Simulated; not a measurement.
**LaRu2: from the start to rest**

Aim: in LaRu2, a borrowed structure type, volume estimated, relax cell and atoms, then read levels, charges and fields where it ends.

Computed, not measured: unnamed code, DFT, r2SCAN, with U = 2.78 eV and J = 0.43 eV on Ru d, no spin polarisation, plane waves, PAW.

## Step 1: The structure

The structure is cubic, space group Fd-3m (No. 227). Conventional cell: a = 7.674 Å, b = 7.674 Å, c = 7.674 Å, α = 90.00°, β = 90.00°, γ = 90.00°. Around La (site symmetry -43m) lie 12 Ru at 3.18 Å and 4 La at 3.32 Å. Around Ru (site symmetry -3m) lie 6 Ru at 2.71 Å.

The coordinates stand in the input below.

It starts from an earlier solution of the starting cell (checkpoint.read).

## Step 2: The relaxation

Input file input.yaml:

```yaml
crystal:
  lattice:
    - [0.0, 3.837044, 3.837044]
    - [3.837044, 0.0, 3.837044]
    - [3.837044, 3.837044, 0.0]
  atoms:
    - { symbol: La, position: [0.0, 0.0, 0.0] }
    - { symbol: La, position: [0.25, 0.25, 0.25] }
    - { symbol: Ru, position: [0.625, 0.625, 0.625] }
    - { symbol: Ru, position: [0.125, 0.625, 0.625] }
    - { symbol: Ru, position: [0.625, 0.625, 0.125] }
    - { symbol: Ru, position: [0.625, 0.125, 0.625] }
  symmetry: { tolerance: 0.0003 }
kpoints:
  mp_grid: { grid: [8, 8, 8], shift: [0, 0, 0] }
magnetization:
  spin_polarized: false
scf:
  occupations: { method: fermi_dirac }
  lower_state_search: "off"
hamiltonian:
  pseudopotentials: { kind: paw }
  xc: r2scan
  hubbard:
    projectors: all-electron-ortho-atomic
    sites: [{ species: Ru, l: d, u: 2.78, j: 0.43 }]
basis:
  ecutwfc: 500
  fft_grid_basis: typed
relax:
  max_steps: 40
  cell: { p_target: 0.0 }
output:
  forces: true
  stress: true
  eigenvalues: true
  bader: true
  populations: true
  elf: true
  write_potential: true
  volumetric_format: npy
  dos:
    e_range: [-12, 8]
    de: 0.05
    projected: { site_lists: { La: [La], Ru: [Ru] } }
  write_density: true
checkpoint:
  read: saved_state
```

The run is started by

```bash
$ dft run input.yaml --threads 2 --pin off --max-ram 3584MiB --backend cpu --events-out ev --progress --plain --runs-dir out
```

Q: Predict the outcome of this session. Wanted: moves; energy gained; largest move; cell; volume; pressure at the end; character; Bader charges.

The runs gave:

| quantity | value |
| --- | --- |
| moves | 1 |
| energy gained | 0.0 meV/atom |
| largest move | 0.00 Å |
| space group (0.01 Å), before / after | Fd-3m / Fd-3m |
| cell | a = 5.429 Å, b = 5.429 Å, c = 5.429 Å, α = 60.00°, β = 60.00°, γ = 60.00° |
| volume | 18.86 Å³/atom (+0.1 %) |
| pressure at the end | 0.00 GPa |
| character | metal |
| density of states, mean within 0.25 eV of the Fermi level | 4.5 per eV per cell |
| Bader charges | La +1.36, Ru -0.68 e |

In words: The volume grew by 0.1 %, and the atoms end where they began within the cell. With 48 symmetry operations imposed, the end may be a saddle point towards distortions that break them. It is a metal; within 0.25 eV of the Fermi level the density of states averages 4.5 per eV per cell, mostly Ru d (80 %). La loses most charge (+1.36 e on average) and Ru gains most (-0.68 e).

Caveats: a Hubbard term without moments, so a magnetic state may lie lower.

The run behind this (6 atoms in its input) took 41 s of wall time on 2 threads of Intel Xeon 6975P-C (Granite Rapids), with a peak memory of 1 GiB. The host was shared, and the program was a development build.
